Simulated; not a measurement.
# Ge2H7N: ladder of methods at one geometry in Python

How do the methods compare on Ge2H7N, in result and in cost? A script is to give a ladder of methods at one geometry; the system is Ge2H7N. SMILES: [GeH3][NH][GeH3].

Program: the Python package of the program. The levels of theory stand in the script. These are calculated values, not measurements.

**1. Starting point**

Bond lengths: Ge1–N2 1.803 Å, N2–Ge3 1.848 Å, Ge1–H4 1.490 Å, Ge1–H5 1.602 Å, Ge1–H6 1.587 Å, N2–H7 1.042 Å, Ge3–H8 1.495 Å, Ge3–H9 1.597 Å, Ge3–H10 1.586 Å. Angles (14 of 15 angles, heavy atoms first): Ge1–N2–Ge3 105.4°, Ge1–N2–H7 108.2°, Ge3–N2–H7 106.6°, N2–Ge1–H4 110.9°, N2–Ge1–H5 110.1°, N2–Ge1–H6 111.4°, N2–Ge3–H8 111.3°, N2–Ge3–H9 110.7°, N2–Ge3–H10 109.5°, H4–Ge1–H5 108.1°, H4–Ge1–H6 110.1°, H5–Ge1–H6 106.0°, H8–Ge3–H9 111.0°, H8–Ge3–H10 107.9°.

No structure file is read: the coordinates are typed or built in the script.

**2. The script**

The input, methods_ge2h7n.py:

```python
'''Ge2H7N at several levels of theory.'''

import dft as az

BASIS = 'def2-SVP'

geometry_ang = [
    ('Ge', (-1.0088, 0.7586, -0.7007)),
    ('N', (0.7299, 0.2845, -0.6499)),
    ('Ge', (0.9248, -0.6987, 0.9029)),
    ('H', (-1.889, -0.4436, -0.6875)),
    ('H', (-1.3162, 1.5862, -2.0379)),
    ('H', (-1.3812, 1.7207, 0.5052)),
    ('H', (0.912, -0.3695, -1.4409)),
    ('H', (0.0394, -1.9031, 0.8977)),
    ('H', (0.6475, 0.2109, 2.1858)),
    ('H', (2.4247, -1.1973, 1.0283)),
]
mol = az.Crystal.molecule()
for symbol, xyz in geometry_ang:
    mol = mol.atom(symbol, xyz)

model = mol.calculation().basis(gaussian=BASIS)

methods = ['mp2', 'ccsd', 'ccsd_t']
reports = [model.correlation(m).run(threads=1).report for m in methods]
print(f'Hartree-Fock reference {reports[0]["reference_energy_ev"] / 27.211386246:.6f} Ha')
best = reports[-1]['free_energy_ev'] - reports[-1]['reference_energy_ev']
for method, each in zip(methods, reports):
    gained = each['free_energy_ev'] - each['reference_energy_ev']
    print(f'{method:8s} total {each["free_energy_ev"] / 27.211386246:.6f} Ha  correlation {gained:9.4f} eV  ({100 * gained / best:.1f} % of the last)')
```

**3. What the engine is handed**

The engine receives this input (first run):

```yaml
crystal:
  periodic: [false, false, false]
  atoms:
    - { symbol: Ge, position_ang: [-1.0088, 0.7586, -0.7007] }
    - { symbol: "N", position_ang: [0.7299, 0.2845, -0.6499] }
    - { symbol: Ge, position_ang: [0.9248, -0.6987, 0.9029] }
    - { symbol: H, position_ang: [-1.889, -0.4436, -0.6875] }
    - { symbol: H, position_ang: [-1.3162, 1.5862, -2.0379] }
    - { symbol: H, position_ang: [-1.3812, 1.7207, 0.5052] }
    - { symbol: H, position_ang: [0.912, -0.3695, -1.4409] }
    - { symbol: H, position_ang: [0.0394, -1.9031, 0.8977] }
    - { symbol: H, position_ang: [0.6475, 0.2109, 2.1858] }
    - { symbol: H, position_ang: [2.4247, -1.1973, 1.0283] }
basis:
  gaussian:
    orbitals: def2-SVP
correlation:
  method: mp2
```

**4. Launch**

Launch:

```console
> python methods_ge2h7n.py
```

Standard output:

```text
Hartree-Fock reference -4208.666906 Ha
mp2      total -4209.318593 Ha  correlation  -17.7333 eV  (93.4 % of the last)
ccsd     total -4209.345096 Ha  correlation  -18.4545 eV  (97.2 % of the last)
ccsd_t   total -4209.364485 Ha  correlation  -18.9821 eV  (100.0 % of the last)
```

It took 42 s on 1 thread of Arm Neoverse V1, shared host; peak memory 0.6 GiB.

**5. Inputs of later runs**

The engine's inputs for the other runs:

Run 2, against run 1:

```diff
@@ -18 +18 @@
-  method: mp2
+  method: ccsd
```

Run 3, against run 1:

```diff
@@ -18 +18 @@
-  method: mp2
+  method: ccsd_t
```

**6. Run by run**

From the records of these 3 runs:

```csv
run,method,energy (eV),iterations in all,CPU time (s)
1,mp2,-114541.3941,12,3
2,ccsd,-114542.1153,18,13
3,ccsd_t,-114542.6429,18,26
```

Correlation energies (total less mean field):

```csv
method,correlation (eV),share of the last,miss against the last (eV),CPU time (s)
mp2,-17.733,93.4 %,+1.249,3
ccsd,-18.455,97.2 %,+0.528,13
ccsd_t,-18.982,100.0 %,+0.000,26
```

**7. Outcome**

| quantity | value |
| --- | --- |
| runs compared | 3 |
| correlation energy, last run | -18.982 eV |

mp2 catches 93 % of the correlation energy of ccsd_t. The dearest, run 3 (ccsd_t), took some 8.8 times as long as run 1 (mp2). Notes:
- The geometry is a force-field or estimated start, not a minimum of this method, and the basis set is short of its limit. A lower total doesn't mark the better method: functionals have no common bound, and MP2 and coupled cluster aren't variational.
- Inner cores stay frozen; a filled d shell under the valence of the heavier atoms is correlated with it.
